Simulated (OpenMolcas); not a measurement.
# doublet C3H8Si+: levels of theory compared

Aim: a comparison of 6 runs (UHF/STO-3G, UM06-L/6-31G*, UPBE0/6-31G*, USVWN5/6-31G*, ROMP2/6-31G*, ROCCSD(T)/6-31G*) of doublet C3H8Si+. 

The calculation is run with OpenMolcas 26.06.

**1. The system as given**

The species is C3H8Si+ (12 atoms), meant as a doublet with charge +1. SMILES of the parent species: `CC(C)[SiH]`. Geometry: relaxed at PBE0-D4/def2-TZVP. This is one conformer, not always the lowest. That shape belongs to the parent species and isn't relaxed for this state.

Bond lengths: C1–C2 1.513 Å, C2–C3 1.532 Å, C2–Si4 1.900 Å, C1–H5 1.093 Å, C1–H6 1.093 Å, C1–H7 1.096 Å, C2–H8 1.091 Å, C3–H9 1.089 Å, C3–H10 1.146 Å, C3–H11 1.090 Å, Si4–H12 1.529 Å. Some angles: C1–C2–C3 114.4°, C1–C2–Si4 122.7°, C3–C2–Si4 84.0°, C1–C2–H8 111.2°, C3–C2–H8 110.2°, Si4–C2–H8 111.4°, C2–C1–H5 111.1°, C2–C1–H6 110.7°, C2–C1–H7 112.0°, C2–C3–H9 112.0°.

**2. The energy at UHF/STO-3G (run 1)**

Contents of mol.inp:

```
>>> EXPORT MOLCAS_PRINT=2

&GATEWAY
 BasLib=$CurrDir
 BasisSet
 C.STO-3G....
 C1 -0.253100 0.907000 -1.062800 angstrom
 C2 0.097600 -0.436300 -0.460200 angstrom
 C3 0.789900 -0.357500 0.904100 angstrom
 End of Basis
 BasisSet
 Si.STO-3G....
 Si4 -1.169000 -1.505700 0.467600 angstrom
 End of Basis
 BasisSet
 H.STO-3G....
 H5 -0.840100 0.787500 -1.976500 angstrom
 H6 -0.850600 1.498900 -0.364400 angstrom
 H7 0.640200 1.486400 -1.322400 angstrom
 H8 0.694200 -1.034400 -1.150400 angstrom
 H9 0.750400 0.645900 1.325000 angstrom
 H10 0.284700 -1.010900 1.698600 angstrom
 H11 1.807500 -0.747500 0.908500 angstrom
 H12 -1.874800 -0.288600 1.067000 angstrom
 End of Basis

&SEWARD

&SCF
 UHF
 Charge=1
 Spin=2
 Thresholds=1e-10 1e-07 1e-07 1e-05
 PrOrbitals=0
```

The basis set STO-3G is read from a file made from the Basis Set Exchange's data (not shown).

On the command line:

```bash
export MOLCAS_MEM=1860
pymolcas mol.inp > mol.log
```

Log:

```text
--- Start Module: gateway ---
[...]
--- Stop Module: gateway /rc=_RC_ALL_IS_WELL_ ---
--- Start Module: seward ---
[...]
      Basis functions           32
--- Stop Module: seward /rc=_RC_ALL_IS_WELL_ ---
--- Start Module: scf ---
[...]
       Convergence after  21 Iterations
[...]
::    Total SCF energy                               -402.2064611793
[...]
      Total spin, S                                     0.5046030882
[...]
      Total electronic charge=   39.000000
      Total            charge=    1.000000
[...]
      Dipole Moment (debye):
      Origin of the operator (angstrom)=   -0.3398   -0.5472    0.0811
                   X= -1.7244E+00               Y= -3.1405E+00               Z=  1.5854E+00           Total=  3.9179E+00
      Center of Charge (angstrom)
[...]
--- Stop Module: scf /rc=_RC_ALL_IS_WELL_ ---
[...]
```

Wall time 1.4 s (1 thread of Intel Xeon 6975P-C (Granite Rapids), shared host); peak memory 0.37 GiB.

**3. The energy at UM06-L/6-31G(d) (spherical functions) (run 2)**

Contents of run.inp:

```
* C3H8Si Kohn-Sham DFT
>>> EXPORT MOLCAS_PRINT=2

&GATEWAY
  BasLib=$CurrDir
  Coord
  12
  angstrom
  C       -0.253100       0.907000      -1.062800
  C        0.097600      -0.436300      -0.460200
  C        0.789900      -0.357500       0.904100
  Si      -1.169000      -1.505700       0.467600
  H       -0.840100       0.787500      -1.976500
  H       -0.850600       1.498900      -0.364400
  H        0.640200       1.486400      -1.322400
  H        0.694200      -1.034400      -1.150400
  H        0.750400       0.645900       1.325000
  H        0.284700      -1.010900       1.698600
  H        1.807500      -0.747500       0.908500
  H       -1.874800      -0.288600       1.067000
  Basis=6-31Gs
  Group=NoSym

&SEWARD
  GridInput
  Grid=UltraFine
  End of Grid

&SCF
  UHF
  Charge=1
  Spin=2
  KSDFT=M06L
  Thresholds=1e-10 1e-07 1e-07 1e-05
  PrOrbitals=1 1
```

The basis set 6-31G* is read from a file made from the Basis Set Exchange's data (not shown).

On the command line:

```bash
export MOLCAS_MEM=1860
pymolcas run.inp > run.log
```

Log:

```text
--- Start Module: gateway ---
[...]
--- Stop Module: gateway /rc=_RC_ALL_IS_WELL_ ---
--- Start Module: seward ---
[...]
      Basis functions           76
--- Stop Module: seward /rc=_RC_ALL_IS_WELL_ ---
[...]
--- Start Module: scf ---
[...]
       Convergence after  21 Iterations
[...]
::    Total KS-DFT energy                            -408.2117167498
[...]
      Total spin, S                                     0.5017313699
[...]
      Total electronic charge=   39.000000
      Total            charge=    1.000000
[...]
      Dipole Moment (debye):
      Origin of the operator (angstrom)=   -0.3398   -0.5472    0.0811
                   X= -1.5020E-01               Y= -1.4121E+00               Z=  9.0715E-01           Total=  1.6851E+00
      Center of Charge (angstrom)
[...]
--- Stop Module: scf /rc=_RC_ALL_IS_WELL_ ---
[...]
```

Wall time 71 s (1 thread of Intel Xeon 6975P-C (Granite Rapids), shared host); peak memory 0.43 GiB.

Runs 3 to 4 aren't shown in full; the table further down has their settings and results.

**4. A single-point energy at ROMP2/6-31G(d) (spherical functions) (run 5)**

Contents of test.inp:

```
* C3H8Si ROMP2
&gateway
baslib = $CurrDir
basisset
C.6-31Gs....
C1 -0.253100 0.907000 -1.062800 angstrom
C2 0.097600 -0.436300 -0.460200 angstrom
C3 0.789900 -0.357500 0.904100 angstrom
End of Basis
basisset
Si.6-31Gs....
Si4 -1.169000 -1.505700 0.467600 angstrom
End of Basis
basisset
H.6-31Gs....
H5 -0.840100 0.787500 -1.976500 angstrom
H6 -0.850600 1.498900 -0.364400 angstrom
H7 0.640200 1.486400 -1.322400 angstrom
H8 0.694200 -1.034400 -1.150400 angstrom
H9 0.750400 0.645900 1.325000 angstrom
H10 0.284700 -1.010900 1.698600 angstrom
H11 1.807500 -0.747500 0.908500 angstrom
H12 -1.874800 -0.288600 1.067000 angstrom
End of Basis
&seward
&scf
uhf
charge = 1
spin = 2
thresholds = 1e-10 1e-07 1e-07 1e-05
prorbitals = 1 1
&rasscf
fileorb = $Project.UnaOrb
spin = 2
nactel = 1 0 0
inactive = 19
ras2 = 1
outorbitals = Canonical
orblisting = NoCore
&caspt2
ipea = 0.0
frozen = 8
```

The basis set 6-31G* is read from a file made from the Basis Set Exchange's data (not shown).

On the command line:

```bash
export MOLCAS_MEM=1860
pymolcas test.inp > test.log
```

Log:

```text
--- Start Module: gateway ---
[...]
--- Stop Module: gateway /rc=_RC_ALL_IS_WELL_ ---
[...]
      Basis functions           76
[...]
       Convergence after  23 Iterations
[...]
::    Total SCF energy                               -406.8256844964
[...]
      Total spin, S                                     0.5081103119
[...]
--- Start Module: rasscf ---
[...]
      Number of active orbitals                  1
[...]
      Spin quantum number                      0.5
[...]
      Active orbitals                            1
[...]
      Number of CSFs                             1
[...]
      Number of root(s) required                 1
[...]
      Convergence after 13 iterations
[...]
      printout of CI-coefficients larger than  0.05 for root  1
      energy=    -406.822943
      conf/sym  1     Coeff  Weight
             1  u   1.00000 1.00000
      Natural orbitals and occupation numbers for root  1
      sym 1:   1.000000
      ************************************************************************************************************************
      *                                                    Final results                                                     *
[...]
::    RASSCF root number  1 Total energy:   -406.82294271
[...]
      Total electronic charge=   39.000000
      Total            charge=    1.000000
[...]
      Dipole Moment (debye):
      Origin of the operator (angstrom)=   -0.3398   -0.5472    0.0811
                   X= -9.2279E-01               Y= -2.4318E+00               Z=  1.1841E+00           Total=  2.8579E+00
      Center of Charge (angstrom)
[...]
--- Stop Module: rasscf /rc=_RC_ALL_IS_WELL_ ---
[...]
--- Start Module: caspt2 ---
[...]
 ###    WARNING: User changed nr of frozen orbitals.                         ###
 ###############################################################################
[...]
      E2 (Variational):          -0.4575657571
      Total energy:            -407.2805084657
[...]
      Reference weight:           0.85157
[...]
::    CASPT2 Root  1     Total energy:   -407.28050847
[...]
--- Stop Module: caspt2 /rc=_RC_ALL_IS_WELL_ ---
[...]
```

Wall time 8.4 s (1 thread of Intel Xeon 6975P-C (Granite Rapids), shared host); peak memory 0.43 GiB.

**5. The energy at ROCCSD(T)/6-31G(d) (spherical functions) (run 6)**

Contents of job.input:

```
&gateway
 baslib=$CurrDir
 coord
 12
 angstrom
 C       -0.253100       0.907000      -1.062800
 C        0.097600      -0.436300      -0.460200
 C        0.789900      -0.357500       0.904100
 Si      -1.169000      -1.505700       0.467600
 H       -0.840100       0.787500      -1.976500
 H       -0.850600       1.498900      -0.364400
 H        0.640200       1.486400      -1.322400
 H        0.694200      -1.034400      -1.150400
 H        0.750400       0.645900       1.325000
 H        0.284700      -1.010900       1.698600
 H        1.807500      -0.747500       0.908500
 H       -1.874800      -0.288600       1.067000
 basis=6-31Gs
 group=NoSym

&seward

&scf
 uhf
 charge=1
 spin=2
 thresholds=1e-10 1e-07 1e-07 1e-05
 prorbitals=1 1

&rasscf
 fileorb=$Project.UnaOrb
 spin=2
 nactel=1 0 0
 inactive=19
 ras2=1
 outorbitals=Canonical
 orblisting=Nothing

&motra
 jobiph
 frozen=8

&ccsdt
 cct
 triples=3
 iterations=80
 accuracy=1e-08
 extrapolation=5 4
```

The basis set 6-31G* is read from a file made from the Basis Set Exchange's data (not shown).

On the command line:

```bash
export MOLCAS_MEM=1860
pymolcas job.input > job.log
```

Log:

```text
--- Start Module: gateway ---
[...]
--- Stop Module: gateway /rc=_RC_ALL_IS_WELL_ ---
[...]
      Basis functions           76
[...]
       Convergence after  23 Iterations
[...]
::    Total SCF energy                               -406.8256844964
[...]
      Total spin, S                                     0.5081103119
[...]
      Number of active orbitals                  1
[...]
      Spin quantum number                      0.5
[...]
      Active orbitals                            1
[...]
      Number of CSFs                             1
[...]
      Number of root(s) required                 1
[...]
      Convergence after 13 iterations
[...]
      printout of CI-coefficients larger than  0.05 for root  1
      energy=    -406.822943
      conf/sym  1     Coeff  Weight
             1  u   1.00000 1.00000
      Natural orbitals and occupation numbers for root  1
      sym 1:   1.000000
      ************************************************************************************************************************
      *                                                    Final results                                                     *
[...]
::    RASSCF root number  1 Total energy:   -406.82294271
[...]
      Total electronic charge=   39.000000
      Total            charge=    1.000000
[...]
      Dipole Moment (debye):
      Origin of the operator (angstrom)=   -0.3398   -0.5472    0.0811
                   X= -9.2279E-01               Y= -2.4318E+00               Z=  1.1841E+00           Total=  2.8579E+00
      Center of Charge (angstrom)
[...]
--- Start Module: motra ---
[...]
      *** WARNING: Default frozen orbitals is overwritten by user input.
      *** Default values:   5
[...]
--- Stop Module: motra /rc=_RC_ALL_IS_WELL_ ---
--- Start Module: ccsdt ---
[...]
      Convergence after                    21  Iterations
      Total energy (diff) :    -407.32989261       0.00000000
[...]
 METHOD                       : CCSD+T(CCSD)+<T3(1)WT1>+<T3(1)UT2> = CCSD(T)
[...]
       CCSD     =      -407.3298926076455
[...]
--- Stop Module: ccsdt /rc=_RC_ALL_IS_WELL_ ---
[...]
```

It took 30 s on 1 thread of Intel Xeon 6975P-C (Granite Rapids), shared host; peak memory 0.43 GiB.

**6. All runs side by side**

```
run                                   level  integration grid  frozen core orbitals  energy (Eh)  HOMO energy (eV)  LUMO energy (eV)   ⟨S²⟩  wall time
  1                              UHF/STO-3G                 –                     –  -402.206461            -15.12             -4.36  0.759      1.4 s
  2     UM06-L/6-31G* (spherical functions)         UltraFine                     –  -408.211717            -12.33            -10.96  0.753       71 s
  3      UPBE0/6-31G* (spherical functions)         UltraFine                     –  -407.965786            -13.41            -10.11  0.755       47 s
  4     USVWN5/6-31G* (spherical functions)         UltraFine                     –  -405.932075            -12.09            -11.17  0.751       26 s
  5      ROMP2/6-31G* (spherical functions)                 –                     8  -407.280508                 –                 –      –      8.4 s
  6  ROCCSD(T)/6-31G* (spherical functions)                 –                     8  -407.346258                 –                 –      –       30 s
```

**7. Outcome**

| quantity | value |
| --- | --- |
| run 6: total energy | -407.34626 Eh |
| run 6: (T) correction | -16.37 mEh |

What this shows: Totals of different functionals can't be ranked against each other. In run 1 the basis is minimal, so the values are rough. All runs together took 3.1 min, the longest 71 s.
